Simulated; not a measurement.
# InAgF: one candidate of a structure search, part 3 of 3

Aim: relax a trial structure of InAgF and see where it ends.

DFT PBE, scalar-relativistic, plane waves, PAW.

## Step 6: Final relaxation

The end of the coarse run is the new start.

Input file input.yaml:

```yaml
crystal:
  lattice:
    - [3.0975467702, 0.0, 0.0]
    - [-1.5487733851, 2.6825541924, 0.0]
    - [0.0, 0.0, 34.1981152]
  atoms:
    - { symbol: In, position: [0.0, 0.0, 0.3597332168] }
    - { symbol: Ag, position: [0.0, 0.0, 0.2802584975] }
    - { symbol: F, position: [0.0, 0.0, 0.2223365113] }
  periodic: [true, true, false]
basis:
  ecutwfc: 420
kpoints:
  mp_grid: { grid: [18, 18, 1] }
hamiltonian:
  xc: pbe
scf:
  occupations: { method: gaussian, width: 0.1 }
output:
  forces: true
  stress: true
  eigenvalues: true
  write_density: true
  write_potential: true
  elf: true
  volumetric_format: npy
relax:
  adjacent_minimum: "off"
  f_tol: 0.01
  max_steps: 80
  cell: { stress_2d_tol: 0.02 }
```

Launch:

```sh
$ dft run input.yaml --threads 1 --pin off --max-ram 2048MiB --backend cpu --events-out ev --progress --plain --runs-dir out
```

Standard output:

```text
Warning: RAYON_NUM_THREADS=1 ignored (pool sized by the plan → 1); use --threads N
Engine: dft, aarch64-unknown-linux-gnu
Pseudopotentials: kind: paw
Pseudopotential: In, paw, valence charge 13, recommended cutoff 420 eV (normal), In.paw
Pseudopotential: Ag, paw, valence charge 19, recommended cutoff 420 eV (normal), Ag.paw
Pseudopotential: F, paw, valence charge 7, recommended cutoff 420 eV (normal), F.paw
Functional definition: PBE
  parameter kappa = 0.804
  parameter beta = 0.06672455060314922
  exchange = pbe_x(kappa = kappa, mu = beta*pi^2/3)
  correlation = pbe_c(beta = beta)
Crystal: 3 atoms, lattice volume = 284.164 Å³
Basis set: ecut = 420 eV, 5527 PW (Γ), exchange–correlation on 48×48×480 points (8 copies of the dense FFT grid, shifted against one another)
Bands: 24, of which v1, the nominal top of the filled ones, is band 20 counted from 1 (19 counted from 0)
Symmetry: 12 space group operations
Space group: P6mm (ITA 183), of the structure as read, at distance tolerance 6.6e-5 Å
k-points: 37 of 324
Non-local potential: In, projectors of the file, l = 0: 2, l = 1: 2, l = 2: 2, l = 3: 2
Non-local potential: Ag, projectors of the file, l = 0: 3, l = 1: 2, l = 2: 2, l = 3: 1
Non-local potential: F, projectors of the file, l = 0: 2, l = 1: 2, l = 2: 1
PAW form: soft (Blöchl's): semilocal exchange-correlation on the pseudo side does not see the compensation charge
PAW one-centre angular grid: In, 590 points (default); XC on 64 Gauss nodes
PAW one-centre angular grid: Ag, 590 points (default); XC on 64 Gauss nodes
PAW one-centre angular grid: F, 110 points (default); XC on 64 Gauss nodes
Initial density: superposition of atomic densities (neutral atoms: chi_scale 0, normalization atom), corrected by the library's trained network
Initial wavefunctions: pseudopotential atomic-orbital guess
Functional: x = pbe(κ = 0.804, μ = 0.2195149727645171), c = pbe(β = 0.06672455060314922)
SCF iter   1: F=—  HF=-13994.217677 eV  |F-HF|=—  |Δ(HF+E_count)|=         —  Δρ=5.76e-3  dr2=6.31e-1  ethr=1.77e-3  ⟨swp⟩=13.9  Hψ=6943  notcnv=0
preconditioner: auto → LDOS  [metal: Δε(μ)=0.007 eV  Ē_g=11.694 eV  σ=0.100 eV  W_gap=0.04  n_scr=20 (ndim 8)  ℏωp=12.3 eV  f_vac=0.762  D(μ)=5.52/eV (n_scr^D=20)  β→1.0]
SCF iter   2: F=—  HF=-13994.203113 eV  |F-HF|=—  |Δ(HF+E_count)|=   1.46e-2  Δρ=2.31e-3  dr2=3.35e-2  ethr=1.62e-3  ⟨swp⟩=2.2  Hψ=1290  notcnv=0  defer=5
SCF iter   3: F=—  HF=-13994.204417 eV  |F-HF|=—  |Δ(HF+E_count)|=   1.30e-3  Δρ=1.03e-3  dr2=6.05e-3  ethr=8.59e-5  ⟨swp⟩=3.0  Hψ=1648  notcnv=0  defer=5
SCF iter   4: F=—  HF=-13994.203677 eV  |F-HF|=—  |Δ(HF+E_count)|=   7.40e-4  Δρ=3.55e-4  dr2=5.06e-4  ethr=1.55e-5  ⟨swp⟩=3.0  Hψ=1762  notcnv=0  defer=5
SCF iter   5: F=—  HF=-13994.203602 eV  |F-HF|=—  |Δ(HF+E_count)|=   7.53e-5  Δρ=1.53e-4  dr2=1.99e-4  ethr=1.30e-6  ⟨swp⟩=3.1  Hψ=1742  notcnv=0  defer=5
SCF iter   6: F=—  HF=-13994.203616 eV  |F-HF|=—  |Δ(HF+E_count)|=   1.44e-5  Δρ=1.19e-4  dr2=9.68e-5  ethr=5.11e-7  ⟨swp⟩=1.8  Hψ=1088  notcnv=0  defer=5
SCF iter   7: F=—  HF=-13994.203505 eV  |F-HF|=—  |Δ(HF+E_count)|=   1.11e-4  Δρ=4.37e-5  dr2=1.01e-5  ethr=2.48e-7  ⟨swp⟩=1.9  Hψ=1057  notcnv=0  defer=5
SCF iter   8: F=—  HF=-13994.203507 eV  |F-HF|=—  |Δ(HF+E_count)|=   1.40e-6  Δρ=7.48e-6  dr2=2.44e-7  ethr=2.60e-8  ⟨swp⟩=3.0  Hψ=1635  notcnv=0  defer=5
iter 9 did not close the SCF: its close was put off until two iterations running show no level that it waits for move by more than its bar (scf_convergence_deferred on its scf_iter line)
SCF iter   9: F=-13994.203507 eV  HF=-13994.203507 eV  |F-HF|=4.49e-8  |Δ(HF+E_count)|=   2.28e-7  Δρ=2.37e-6  dr2=2.14e-8  ethr=2.56e-10  ⟨swp⟩=21.5  Hψ=10391  notcnv=0
iter 10 did not close the SCF: its close was put off until two iterations running show no level that it waits for move by more than its bar (scf_convergence_deferred on its scf_iter line)
SCF iter  10: F=-13994.203507 eV  HF=-13994.203507 eV  |F-HF|=9.71e-9  |Δ(HF+E_count)|=   4.81e-8  Δρ=8.60e-7  dr2=1.63e-9  ethr=5.49e-11  ⟨swp⟩=11.8  Hψ=7985  notcnv=0
SCF iter  11: F=-13994.203507 eV  HF=-13994.203507 eV  |F-HF|=8.66e-10  |Δ(HF+E_count)|=   9.79e-9  Δρ=1.64e-7  dr2=1.12e-10  ethr=4.19e-12  ⟨swp⟩=10.8  Hψ=7266  notcnv=0
SCF 1 converged in 11 iterations: F = -13994.203507 eV  dr2 = 1.12e-10
relax step   1: F+E_penalty+E_count = -13994.20350681 eV  Δ(F+E_penalty+E_count) = +0.000e0 eV  max|allowed force component| = 1.328e-1 eV/Å  Δτ_max = 0.0000 Å  P = +0.295 N/m  Ω = 284.164 Å³  fix = [c, alpha, beta]  reactions: c +0.000 N/m  (11 SCF iters, dr2 threshold 1.00e-7 eV, accepted)
[... from here on, the SCF cycles and remarks between the steps are left out ...]
relax step   2: F+E_penalty+E_count = -13994.20584415 eV  Δ(F+E_penalty+E_count) = -2.337e-3 eV  max|allowed force component| = 1.931e-2 eV/Å  Δτ_max = 0.0296 Å  P = +0.047 N/m  Ω = 285.690 Å³  energy of the carried Pulay correction = -5.313e-4 eV  fix = [c, alpha, beta]  reactions: c +0.000 N/m  (9 SCF iters, dr2 threshold 3.00e-7 eV, accepted)
relax step   3: F+E_penalty+E_count = -13994.20584096 eV  Δ(F+E_penalty+E_count) = +3.187e-6 eV  max|allowed force component| = 3.256e-3 eV/Å  Δτ_max = 0.0037 Å  P = +0.026 N/m  Ω = 285.922 Å³  energy of the carried Pulay correction = -6.119e-4 eV  fix = [c, alpha, beta]  reactions: c +0.000 N/m  (8 SCF iters, dr2 threshold 2.33e-8 eV, accepted)
relax step   4: F+E_penalty+E_count = -13994.20577997 eV  Δ(F+E_penalty+E_count) = +6.099e-5 eV  max|allowed force component| = 1.009e-3 eV/Å  Δτ_max = 0.0009 Å  P = +0.005 N/m  Ω = 286.120 Å³  energy of the carried Pulay correction = -6.805e-4 eV  fix = [c, alpha, beta]  reactions: c +0.000 N/m  (9 SCF iters, dr2 threshold 8.12e-10 eV, accepted)
relax step   5: F+E_penalty+E_count = -13994.20650150 eV  Δ(F+E_penalty+E_count) = -7.215e-4 eV  max|allowed force component| = 1.026e-3 eV/Å  Δτ_max = 0.0000 Å  P = +0.023 N/m  Ω = 286.120 Å³  fix = [c, alpha, beta]  reactions: c +0.000 N/m  stress off target by 2.27e-2 N/m on what of the cell is left free  SCF on the basis re-selected at this cell (its energy is not comparable with the rows above)  (10 SCF iters)
relax step   6: F+E_penalty+E_count = -13994.20644404 eV  Δ(F+E_penalty+E_count) = +5.746e-5 eV  max|allowed force component| = 9.116e-5 eV/Å  Δτ_max = 0.0000 Å  P = +0.003 N/m  Ω = 286.297 Å³  energy of the carried Pulay correction = -6.157e-5 eV  fix = [c, alpha, beta]  reactions: c +0.000 N/m  (10 SCF iters, accepted)
relax step   7: F+E_penalty+E_count = -13994.20650594 eV  Δ(F+E_penalty+E_count) = -6.190e-5 eV  max|allowed force component| = 8.410e-5 eV/Å  Δτ_max = 0.0000 Å  P = +0.003 N/m  Ω = 286.297 Å³  fix = [c, alpha, beta]  reactions: c +0.000 N/m  stress off target by 3.35e-3 N/m on what of the cell is left free  SCF on the basis re-selected at this cell (its energy is not comparable with the rows above)  (10 SCF iters)
basis re-selected at this cell: Δ(F+E_penalty+E_count) = -6.190e-5 eV, ΔP = +0.001 N/m vs the last step (what re-selecting the basis moved, of the pressure what is left beyond the Pulay correction that the steps carried, after the strain that the cell walked since its last selection, with what the two solves' SCF thresholds leave and, on support functions, any second-order correction that the steps lacked; it is no measure of the basis error at this ecutwfc). This SCF's stress stands 3.35e-3 N/m from its target on what of the cell is left free (relax.cell.stress_2d_tol is 2.00e-2 N/m) and its largest allowed force component is 8.41e-5 eV/Å (relax.f_tol is 1.00e-2 eV/Å): within both
WARN: The output density's exchange-correlation potential varies sharply where the density is thin. Do not read a vacuum level from v_tot or v_xc, or from such a field of the output density. On a cell that repeats whose density bears no net charge and no dipole along the vacuum's axis use v_es (v_loc + v_h of the components); under efield.dipole_correction with no amplitude use v_es + v_field, which holds any external_charges[].barrier, or the levels of the report's work_function block, which leave it out; under a non-zero efield.amplitude the vacuum is tilted and has no level; on a cell that repeats and bears such a dipole with no correction it is tilted too, and efield.dipole_correction with no amplitude gives each side of its ramp a level where efield: is served; in a cell that repeats whose density bears a net charge (total_charge, or a fill off its count) it is curved and has none; of a slab under crystal.periodic whose density bears no net charge use v_es, which has a level on each side, short of where the two are joined; of another it falls or rises all the way out and has none; of a slab beside external_charges read slab_vacuum_level instead, which it has where they leave it neutral. The grid or the basis barely resolves most such structure, and the values can differ between equally converged runs; as a rule a tighter scf.convergence.dr2_threshold does not remove it. Where the density itself ripples (under the LDA too) a higher basis.ecutwfc lessens it. The files hold the spikes' plane waves up to the density's cutoff. Files: v_tot_of_output_density and the like, and their columns of v_z.tsv (output.write_potential); v_xc_of_output_density and the like, and their columns of v_comp_z.tsv (output.write_potential_components). Measured: with its Gaussian average of σ = 0.25 Å subtracted twice, the exchange-correlation potential is over 0.1 eV at 14 of the grid points where the equally averaged density (valence and model cores) is under 1e-3 e/Å³, and 0.273 eV at the most among them, at an averaged density of 5.5e-9 e/Å³. The input density's (outcome.potential() and, of a run that writes arrays, v_tot and v_xc) is over 0.1 eV, so measured, at 1 points of its own thin density, 0.107 eV at the most. See output.write_potential in the manual, Limitations
SCF converged after 10 iterations
Free energy (F): -13994.206506 eV
Harris-Foulkes:  -13994.206506 eV  (|F-HF|=8.19e-11)
Internal energy: -13994.185687 eV  (E = F + TS)
E sigma→0 (E₀):  -13994.196097 eV
Entropy (-TS):   -0.020819 eV (-6.940 meV/atom)
Fermi energy:    -7.422480 eV
--- Per-component energies (eV) ---
  E_band       = -1034.540337
  E_kinetic    = 970.020792
  E_local      = -111803.747199  (includes V_loc(G=0)·N_el)
  E_nonlocal   = 520.287392
  E_hartree    = 55243.756630
  E_xc         = -477.730756
  E_vxc        = -433.136000  (∫ρ·V_xc dr)
  E_paw        = -8253.876691  (= ΣΔE_a)
  E_vpaw       = -775.480923  (= ΣTr[D̂ρ^β])
  E_aug_tail   = 0.002357  (compensation charges beyond the density's cutoff)
  E_ewald      = 49807.101788
  E_smearing   = -0.020819  (= −TS)
  E_closure    = 0.000000  (closes the sum)
  Σ components = -13994.206506   (vs F -13994.206506, Δ=0.00e0)
--- Forces (eV/Å), atoms counted from 1 ---
  atom   1  In    -0.00000000     0.00000000    -0.00007832
  atom   2  Ag     0.00000000     0.00000000     0.00008965
  atom   3  F      0.00000000     0.00000000     0.00000601
  max |Σ_I F_I| component: 1.73e-5 eV/Å
--- 2D stress c σ (N/m, compression-positive) ---
        0.003355      -0.000000      -0.000000
       -0.000000       0.003355      -0.000000
       -0.000000      -0.000000       0.000000
  P = ½ c Tr σ = 0.0034 N/m
--- Band table (eV; the first three rows and the last of 37) ---
  k-point 0: bands = ["-98.4342", "-61.9623", "-61.8568", "-61.8568", "-27.2894", "-22.2216", "-22.1034", "-22.1034", "-21.7677", "-21.7677", "-15.7522", "-11.9928", "-11.0727", "-10.8416", "-10.8416", "-10.4090", "-10.4090", "-8.9626", "-7.4087", "-7.4087", "-5.0854 (-5.0854°)", "-3.4429 (-3.4663°)", "-2.6628", "-1.4962"]
[... 3 lines left out ...]
  ° read free of the cell's end (the report's vacuum.weakly_bound_levels)
--- Relaxed structure (5 steps of the walk, 5 accepted, 2 SCFs on fresh bases) ---
  F+E_penalty+E_count = -13994.20650594 eV   max|allowed force component| = 8.410e-5 eV/Å   (the final SCF, on the basis selected at the relaxed cell)
  cell:  # Å, volume = 286.2970 Å³
    - [3.109152084044489, 4.839504561516126e-34, 3.0683987919334366e-82]
    - [-1.5545760420222445, 2.6926046890118576, -2.622866038237336e-84]
    - [3.3876310238691376e-81, 1.9224124932801184e-81, 34.1981152]
  atoms:
    - { symbol: In, position: [4.477786153598714e-19, 7.503049434647932e-35, 0.3604638490138904] }
    - { symbol: Ag, position: [-2.2452248890119736e-19, -6.473182842120425e-36, 0.27989214824278447] }
    - { symbol: F, position: [-2.2325612645867415e-19, -6.855731150435887e-35, 0.22197222834332514] }
```

Run time: 5.1 min. Hardware: 1 thread of Arm Neoverse V1, shared host; peak memory 0.59 GiB.

Step by step:

| step | energy from step 1 (eV/cell) | largest force component (eV/Å) | area (Å²) |
| --- | --- | --- | --- |
| 1 | 0.0000 | 0.1328 | 8.309 |
| 2 | -0.0023 | 0.0193 | 8.354 |
| 3 | -0.0023 | 0.0033 | 8.361 |
| 4 | -0.0023 | 0.0010 | 8.367 |
| 5 | -0.0030 | 0.0010 | 8.367 |
| 6 | -0.0029 | 0.0001 | 8.372 |
| 7 | -0.0030 | 0.0001 | 8.372 |

Step 1 is the start. The plane-wave basis is chosen anew at steps 5, 7, where the geometry repeats and the energy can jump.

|  | before | after |
| --- | --- | --- |
| a (Å) | 3.098 | 3.109 |
| b (Å) | 3.098 | 3.109 |
| γ (°) | 120.0 | 120.0 |
| area (Å²/atom) | 2.77 | 2.79 |
| thickness between outermost nuclei (Å) | 4.70 | 4.74 |
| shortest distance (Å) | 1.981 | 1.981 |
| layer group | p6mm (No. 77) | p6mm (No. 77) |

Density in a lattice plane of the grid's cell (edges 3.11 and 34.20 Å, at 0.000 of the third edge), which holds In and Ag and F.

Ten even steps from ' ' (0.00 e/Å³) to '@' (7.82 e/Å³):
```
            
            
            
            
            
            
            
            
            
            
            
            
@@--      --
++..      ..
..          
..          
            
            
            
            
```
Columns run along the first of these edges and rows up along the second, over one cell in 6 and 20 even steps from the bottom left corner. Atoms in the plane (fractional): In at (0.00, 0.36), Ag at (1.00, 0.28), F at (1.00, 0.22).

ELF in the same plane.

Ten even steps from '0' (0.00) to '9' (0.74):
```
000000
000000
000000
000000
000000
000000
000000
000000
000000
000000
000000
444344
023332
652125
221012
982028
000000
000000
000000
000000
```
Columns run along the first of these edges and rows up along the second, over one cell in 6 and 20 even steps from the bottom left corner. Atoms in the plane (fractional): In at (0.00, 0.36), Ag at (1.00, 0.28), F at (1.00, 0.22).

Both are smooth fields of the valence electrons: close to the nuclei they are not physical.

Maxima of ELF outside the ion cores: 0.83 beside F, off the lines to its neighbours, 0.5 Å from F.

## Step 7: What came out

What follows sums up all 3 parts. Changes of volume or cell count from the first structure of part 1.

| quantity | value |
| --- | --- |
| symmetry at the end (tolerance 0.05 Å) | layer group p6mm (No. 77) |
| relaxed cell | a = 3.109 Å, b = 3.109 Å, γ = 120.0° |
| area | 2.79 Å²/atom |
| thickness between outermost nuclei | 4.74 Å |
| energy over the elements (uncorrected; H, N, O, F and Cl as molecules) | -0.07 eV/atom |
| gap on the mesh | none (metal) |

**Reading.** The layer group p6mm (No. 77) is kept, and the area per atom shrinks by 30.2 % from the first guess. It lies below the elements, which doesn't yet make it stable: competing phases were not computed in this session. No finished test with a distortion of lower symmetry is shown, so the end may be a saddle point. Some metallic runs here have no spin polarisation while others do, so their energies compare only roughly. Other magnetic orders were not searched. The last relaxation has no spin, and with this many d or unpaired electrons a magnetic state may lie lower.
